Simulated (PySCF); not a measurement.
**H₉O₂PSi₃: a tour of settings**

Aim: see how H₉O₂PSi₃ (`[SiH3]O[SiH2]O[SiH2]P`) answers to the choice of functional, basis, grid and SCF options.

Programs: PySCF 2.14.0, with density-fitted response routines of our own. Each step states its level of theory. These are calculated values for one molecule in the gas phase, unless marked as measured. Atoms count from 0, in the outputs and in this text.

### Step 1. Starting geometry

15 atoms, charge 0, multiplicity 1; geometry from: GFN2-xTB.

Bonds of the start (Å): Si0–O1 1.62, O1–Si2 1.61, Si2–O3 1.62, O3–Si4 1.62, Si4–P5 2.24, Si0–H6 1.46, Si0–H7 1.46, Si0–H8 1.46, Si2–H9 1.45, Si2–H10 1.45, Si4–H11 1.46, Si4–H12 1.47, P5–H13 1.39, P5–H14 1.39.

### Step 2. Shielding tensors: PBE0/pcSseg-1

What the job is given:

```
{"job": {"kind": "nmr", "xc": "PBE0", "basis": "pcSseg-1"}, "charge": 0, "multiplicity": 1}
Si    -2.494477     0.065687     0.728987
O     -1.916393    -0.159796    -0.769409
Si    -0.731697    -0.392095    -1.838613
O      0.677214    -0.640901    -1.077725
Si     1.595239    -0.488546     0.245290
P      2.417176     1.594334     0.284188
H     -3.893217     0.414413     0.495285
H     -2.346268    -1.190955     1.465006
H     -1.743741     1.142949     1.373873
H     -1.011564    -1.638666    -2.531470
H     -0.611151     0.827233    -2.622051
H      2.575499    -1.562097     0.070229
H      0.789922    -0.685804     1.453660
H      3.276966     1.353964     1.343598
H      3.412079     1.368268    -0.654071
```

Method: GIAO PBE0/pcSseg-1 NMR shielding, non-relativistic, gas phase.

On the command line:

```console
$ OMP_NUM_THREADS=1 python probes_run.py task.json out
```

This one command runs all jobs of the session in turn.

The log of the run:

```text
coarse grid: 14248 points
cycle   1  E = -1364.8796232544  dE =  5.600e-01  |g| = 1.023e+00  |ddm| = 3.561e+00
cycle   2  E = -1364.5718730359  dE =  3.078e-01  |g| = 1.629e+00  |ddm| = 2.034e+00
cycle   3  E = -1365.0577130451  dE = -4.858e-01  |g| = 8.073e-02  |ddm| = 1.452e+00
cycle   4  E = -1365.0589915116  dE = -1.278e-03  |g| = 3.246e-02  |ddm| = 1.326e-01
cycle   5  E = -1365.0592301018  dE = -2.386e-04  |g| = 1.022e-02  |ddm| = 4.856e-02
cycle   6  E = -1365.0592477337  dE = -1.763e-05  |g| = 3.519e-03  |ddm| = 9.969e-03
cycle   7  E = -1365.0592497606  dE = -2.027e-06  |g| = 6.318e-04  |ddm| = 3.036e-03
final grid: 118472 points
cycle   8  E = -1365.1129508368  dE = -1.014e-05  |g| = 8.944e-03  |ddm| = 1.874e-02
cycle   9  E = -1365.1129336125  dE =  1.722e-05  |g| = 1.341e-02  |ddm| = 1.414e-02
cycle  10  E = -1365.1129635932  dE = -2.998e-05  |g| = 4.640e-04  |ddm| = 8.881e-03
cycle  11  E = -1365.1129636376  dE = -4.446e-08  |g| = 8.384e-05  |ddm| = 6.701e-04
cycle  12  E = -1365.1129636394  dE = -1.789e-09  |g| = 2.293e-05  |ddm| = 1.583e-04
cycle  13  E = -1365.1129636396  dE = -1.396e-10  |g| = 9.163e-06  |ddm| = 3.793e-05
converged SCF energy = -1365.1129636396

GIAO shielding tensors (ppm)
atom      isotropic    diamagn.    paramagn.     s11        s22        s33       span
  0 Si     391.511     879.868    -488.357    357.387    360.698    456.449     99.062
  1 O      294.991     401.186    -106.195    239.148    280.494    365.332    126.184
  2 Si     394.207     880.928    -486.721    388.911    394.718    398.993     10.081
  3 O      278.459     402.213    -123.754    227.501    262.844    345.033    117.533
  4 Si     368.375     880.990    -512.616    305.324    369.314    430.487    125.163
  5 P      605.916     968.358    -362.442    539.869    612.946    664.932    125.062
  6 H       26.512      28.307      -1.794     22.926     24.699     31.911      8.985
  7 H       26.431      30.368      -3.937     23.471     24.848     30.973      7.502
  8 H       26.386      31.305      -4.919     22.808     26.092     30.256      7.448
  9 H       26.852      29.108      -2.257     22.929     24.713     32.913      9.984
 10 H       26.768      30.167      -3.399     23.297     24.917     32.090      8.793
 11 H       25.719      29.666      -3.947     21.408     24.822     30.927      9.519
 12 H       25.993      32.405      -6.412     22.245     25.845     29.889      7.644
 13 H       30.808      29.728       1.079     25.919     27.049     39.454     13.535
 14 H       30.155      29.748       0.406     25.149     27.255     38.060     12.910
```

Wall time 65 s (1 thread, shared host).

Shifts follow as δ = σ(reference) − σ, with reference shieldings (ppm) from runs at the same level and on the same kind of geometry: 1H TMS 31.72, 29Si TMS 349.2, 17O H2O 336.1, 31P H3PO4 318.4. The references are single molecules in the gas phase, so shifts against H2O, NH3, PH3, H3PO4 or CFCl3 are not on the usual liquid scales and can be off by tens of ppm. Atoms listed in one row are averaged.

| atoms | environment | σ (ppm) | δ (ppm) |
| --- | --- | --- | --- |
| H11, H12 | hydrogen on a silicon bonded to O, P | 25.86 | 5.86 |
| H6, H7, H8 | hydrogen on a silicon bonded to O | 26.44 | 5.27 |
| H9, H10 | hydrogen on a silicon bonded to 2 O | 26.81 | 4.91 |
| H13, H14 | hydrogen on a phosphorus bonded to Si | 30.48 | 1.24 |
| Si4 | silicon bonded to O, P, 2 H | 368.4 | -19.2 |
| Si0 | silicon bonded to O, 3 H | 391.5 | -42.4 |
| Si2 | silicon bonded to 2 O, 2 H | 394.2 | -45.0 |
| O3 | oxygen bonded to 2 Si | 278.5 | 57.6 |
| O1 | oxygen bonded to 2 Si | 295.0 | 41.1 |
| P5 | phosphorus bonded to Si, 2 H | 605.9 | -287.5 |

The run also stored atomic charges by several schemes (e):

| atoms | Mulliken | IAO | Hirshfeld | ESP fit |
| --- | --- | --- | --- | --- |
| Si0 | 0.72 | 0.88 | 0.39 | 0.56 |
| O1 | -0.73 | -0.89 | -0.30 | -0.44 |
| Si2 | 1.06 | 1.22 | 0.46 | 0.65 |
| O3 | -0.73 | -0.89 | -0.31 | -0.39 |
| Si4 | 0.67 | 0.85 | 0.35 | 0.57 |
| P5 | -0.26 | -0.13 | -0.02 | -0.38 |

Mayer bond orders: Si0–O1 0.91, O1–Si2 0.96, Si2–O3 0.93, O3–Si4 0.92, Si4–P5 0.99.

### Step 3. TDDFT and polarisability: PBE0/def2-SVPD

The job, as its differences from that of step 2:

```diff
@@ -1,2 +1,2 @@
-{"job": {"kind": "nmr", "xc": "PBE0", "basis": "pcSseg-1"}, "charge": 0, "multiplicity": 1}
+{"job": {"kind": "uv", "xc": "PBE0", "basis": "def2-SVPD", "nstates": 6, "ntriplets": 2}, "charge": 0, "multiplicity": 1}
 Si    -2.494477     0.065687     0.728987
```

Level: TDDFT PBE0/def2-SVPD, vertical, gas phase, core orbitals frozen in the response.

The log of the run:

```text
coarse grid: 14248 points
cycle   1  E = -1364.3446084501  dE =  5.330e-01  |g| = 9.579e-01  |ddm| = 7.310e+00
cycle   2  E = -1364.0226855076  dE =  3.219e-01  |g| = 1.589e+00  |ddm| = 2.950e+00
cycle   3  E = -1364.5137308180  dE = -4.910e-01  |g| = 7.131e-02  |ddm| = 1.913e+00
cycle   4  E = -1364.5148835865  dE = -1.153e-03  |g| = 3.024e-02  |ddm| = 3.913e-01
cycle   5  E = -1364.5151560410  dE = -2.725e-04  |g| = 9.857e-03  |ddm| = 1.023e-01
cycle   6  E = -1364.5151765178  dE = -2.048e-05  |g| = 2.570e-03  |ddm| = 2.229e-02
cycle   7  E = -1364.5151778060  dE = -1.288e-06  |g| = 5.846e-04  |ddm| = 4.668e-03
final grid: 118472 points
cycle   8  E = -1364.6896715363  dE = -1.186e-05  |g| = 7.961e-03  |ddm| = 9.958e-02
cycle   9  E = -1364.6896551267  dE =  1.641e-05  |g| = 1.234e-02  |ddm| = 2.119e-02
cycle  10  E = -1364.6896831633  dE = -2.804e-05  |g| = 3.797e-04  |ddm| = 1.314e-02
cycle  11  E = -1364.6896832093  dE = -4.599e-08  |g| = 6.706e-05  |ddm| = 1.205e-03
cycle  12  E = -1364.6896832108  dE = -1.504e-09  |g| = 2.709e-05  |ddm| = 2.606e-04
cycle  13  E = -1364.6896832110  dE = -2.328e-10  |g| = 1.002e-05  |ddm| = 7.606e-05
converged SCF energy = -1364.6896832110

Static polarisability (au): isotropic 107.165, principal 99.402 102.959 119.133

Singlet excitations
state   eV       nm        f      main configurations
  1   6.1678    201.0   0.03692   H->L 0.68, H->L+1 0.22
  2   6.5091    190.5   0.01396   H->L+1 0.46, H->L+2 0.23, H->L 0.22
  3   6.8339    181.4   0.01282   H->L+3 0.77, H->L+2 0.12
  4   6.9833    177.5   0.00107   H->L+2 0.44, H->L+1 0.21, H-1->L 0.15
  5   7.0986    174.7   0.02073   H-1->L 0.72, H->L+2 0.10
  6   7.1451    173.5   0.21339   H->L+4 0.80

Triplet excitations (Tamm-Dancoff, eV): 5.4466 5.7222
```

It took 74 s on 1 thread, shared host.

The orbitals next to the gap, with their largest atomic shares:

| orbital | eV | atoms |
| --- | --- | --- |
| HOMO−3 | -9.08 | O1 18 %, P5 18 %, O3 15 % |
| HOMO−2 | -8.79 | O1 19 %, O3 17 %, Si4 12 % |
| HOMO−1 | -8.48 | O1 20 %, Si2 15 %, O3 12 % |
| HOMO | -7.50 | P5 59 %, Si4 15 %, H14 6 % |
| LUMO | -0.23 | Si4 19 %, Si0 15 %, P5 13 % |
| LUMO+1 | 0.20 | P5 19 %, Si4 14 %, Si0 14 % |
| LUMO+2 | 0.38 | P5 20 %, Si4 16 %, Si0 15 % |

With each of the 6 states as a Gaussian band of 0.4 eV half-width at 1/e, the curve within the window shown has maxima at 174 nm (ε 9,800) L/(mol cm). Beyond the last state computed it falls off for lack of states. The curve at chosen wavelengths:

(nm, ε (L/mol/cm)): (167, 5383), (169, 7202), (171, 8729), (174, 9838), (176, 9628), (178, 8772), (180, 7515), (183, 5460), (185, 4276), (187, 3362), (189, 2731), (192, 2221), (194, 2075), (196, 2005), (198, 1958), (201, 1852), (203, 1733), (205, 1575), (207, 1386), (210, 1077), (212, 874), (214, 687), (216, 525), (219, 332), (221, 237), (223, 164)

Ground-state properties from the same run:

| property | computed |
| --- | --- |
| dipole moment (D) | 0.70 |
| polarisability (Å³) | 15.88 |
| HOMO–LUMO gap (eV) | 7.27 |
| −ε(HOMO) (eV) | 7.50 |

### Step 4. Nuclear shieldings: LDA/pcSseg-1

The job, as its differences from that of step 3:

```diff
@@ -1,2 +1,2 @@
-{"job": {"kind": "uv", "xc": "PBE0", "basis": "def2-SVPD", "nstates": 6, "ntriplets": 2}, "charge": 0, "multiplicity": 1}
+{"job": {"kind": "nmr", "xc": "LDA", "basis": "pcSseg-1", "pop": true, "scf": {"level_shift": 0.2}}, "charge": 0, "multiplicity": 1}
 Si    -2.494477     0.065687     0.728987
```

Level: GIAO LDA/pcSseg-1 NMR shielding, non-relativistic, gas phase.

The log of the run:

```text
final grid: 118472 points
cycle   1  E = -1359.6936997715  dE =  6.250e-01  |g| = 1.165e+00  |ddm| = 3.547e+00
cycle   2  E = -1359.4149075300  dE =  2.788e-01  |g| = 1.751e+00  |ddm| = 1.915e+00
cycle   3  E = -1359.9099756400  dE = -4.951e-01  |g| = 3.321e-01  |ddm| = 7.702e-01
cycle   4  E = -1359.9319500221  dE = -2.197e-02  |g| = 5.137e-02  |ddm| = 2.884e-01
cycle   5  E = -1359.9326298928  dE = -6.799e-04  |g| = 1.400e-02  |ddm| = 8.750e-02
cycle   6  E = -1359.9326597065  dE = -2.981e-05  |g| = 9.633e-03  |ddm| = 2.272e-02
cycle   7  E = -1359.9326749318  dE = -1.523e-05  |g| = 3.113e-03  |ddm| = 7.775e-03
cycle   8  E = -1359.9326765937  dE = -1.662e-06  |g| = 4.923e-04  |ddm| = 2.580e-03
cycle   9  E = -1359.9326766623  dE = -6.859e-08  |g| = 1.008e-04  |ddm| = 7.530e-04
cycle  10  E = -1359.9326766679  dE = -5.575e-09  |g| = 3.237e-05  |ddm| = 2.725e-04
cycle  11  E = -1359.9326766686  dE = -7.831e-10  |g| = 1.229e-05  |ddm| = 1.099e-04
level shift removed, Fock matrix diagonalised once more
converged SCF energy = -1359.9326766686

GIAO shielding tensors (ppm)
atom      isotropic    diamagn.    paramagn.     s11        s22        s33       span
  0 Si     355.848     881.425    -525.577    312.735    316.157    438.653    125.918
  1 O      285.552     399.694    -114.142    207.922    274.444    374.289    166.367
  2 Si     355.279     882.398    -527.118    350.500    355.654    359.684      9.184
  3 O      263.565     400.620    -137.056    196.122    252.256    342.316    146.195
  4 Si     331.476     882.351    -550.876    257.337    331.983    405.107    147.770
  5 P      590.434     968.786    -378.352    518.038    606.892    646.372    128.334
  6 H       25.567      27.833      -2.266     21.974     23.842     30.885      8.910
  7 H       25.457      29.852      -4.394     22.526     23.849     29.997      7.471
  8 H       25.391      30.735      -5.344     21.837     25.089     29.246      7.408
  9 H       25.877      28.561      -2.684     21.988     23.761     31.882      9.895
 10 H       25.748      29.602      -3.854     22.308     23.920     31.015      8.706
 11 H       24.677      29.133      -4.456     20.301     23.986     29.743      9.441
 12 H       24.950      31.754      -6.804     21.184     24.891     28.774      7.589
 13 H       30.223      29.063       1.161     25.416     26.416     38.837     13.422
 14 H       29.550      29.078       0.471     24.633     26.633     37.382     12.750
```

Run time: 60 s. Hardware: 1 thread, shared host.

Key values: δ Si4 -17.3, Si2 -41.1, Si0 -41.7, O3 80.7, H11 6.46, H6 5.80 ppm (means over like atoms).

### Step 5. TDDFT and polarisability: BHandHLYP/pcSseg-0

What the job is given:

```
{"job": {"kind": "uv", "xc": "BHandHLYP", "basis": "pcSseg-0", "nstates": 12, "ntriplets": 0, "tda": true, "scf": {"conv": 0.001, "max_cycle": 58}}, "charge": 0, "multiplicity": 1}
Si    -2.743925     0.072256     0.801886
O     -2.108032    -0.175776    -0.846350
Si    -0.804867    -0.431305    -2.022474
O      0.744935    -0.704991    -1.185498
Si     1.754763    -0.537401     0.269819
P      2.658894     1.753767     0.312607
H     -4.282539     0.455854     0.544814
H     -2.580895    -1.310050     1.611507
H     -1.918115     1.257244     1.511260
H     -1.112720    -1.802533    -2.784617
H     -0.672266     0.909956    -2.884256
H      2.833049    -1.718307     0.077252
H      0.868914    -0.754384     1.599026
H      3.604663     1.489360     1.477958
H      3.753287     1.505095    -0.719478
```

With the program's defaults for keys left out, this is: TDA BHandHLYP/pcSseg-0, vertical, gas phase, core orbitals frozen in the response.

The log of the run:

```text
final grid: 118472 points
cycle   1  E = -1363.6444611110  dE = -6.109e-01  |g| = 9.823e-01  |ddm| = 3.557e+00
cycle   2  E = -1363.4938705657  dE =  1.506e-01  |g| = 1.332e+00  |ddm| = 2.218e+00
cycle   3  E = -1363.8343543039  dE = -3.405e-01  |g| = 7.801e-02  |ddm| = 1.433e+00
cycle   4  E = -1363.8358752532  dE = -1.521e-03  |g| = 2.783e-02  |ddm| = 1.534e-01
cycle   5  E = -1363.8361014900  dE = -2.262e-04  |g| = 1.114e-02  |ddm| = 5.178e-02
converged SCF energy = -1363.8361014900

Static polarisability (au): isotropic 110.581, principal 101.628 102.667 127.447

Singlet excitations
state   eV       nm        f      main configurations
  1   6.4142    193.3   0.04735   H->L 0.35, H->L+1 0.26, H->L+2 0.23
  2   6.6297    187.0   0.26252   H->L 0.34, H->L+1 0.28, H-3->L 0.12
  3   6.9265    179.0   0.00184   H-1->L+2 0.31, H-1->L+1 0.30, H-1->L 0.09
  4   7.0139    176.8   0.02626   H->L+3 0.66, H->L+4 0.14
  5   7.1960    172.3   0.01258   H-2->L+1 0.49, H-2->L 0.12, H-4->L+2 0.12
  6   7.2402    171.2   0.04971   H->L+5 0.44
  7   7.3602    168.5   0.01504   H-2->L+2 0.47, H-4->L+1 0.21
  8   7.4578    166.2   0.23698   H-3->L 0.42, H-1->L 0.20, H->L 0.11
  9   7.6379    162.3   0.03041   H-2->L 0.48, H-4->L 0.21, H-2->L+1 0.14
 10   7.6712    161.6   0.00709   H->L+1 0.21, H->L+6 0.15, H->L+2 0.14
 11   7.8626    157.7   0.09393   H->L+2 0.33, H-3->L+1 0.13, H-1->L+1 0.11
 12   7.9603    155.8   0.01033   H-1->L 0.17, H-1->L+2 0.14, H-3->L+1 0.14
```

It took 16 s on 1 thread, shared host.

A normal end doesn't make this result sound: all coordinates were scaled by 1.1; the SCF threshold of 0.001 Eh is far too loose. Its HOMO lies at -8.42 eV, against -7.50 eV in step 3 (PBE0/def2-SVPD), a different level, so the two don't compare directly.

(Continued in part 2 of 2.)
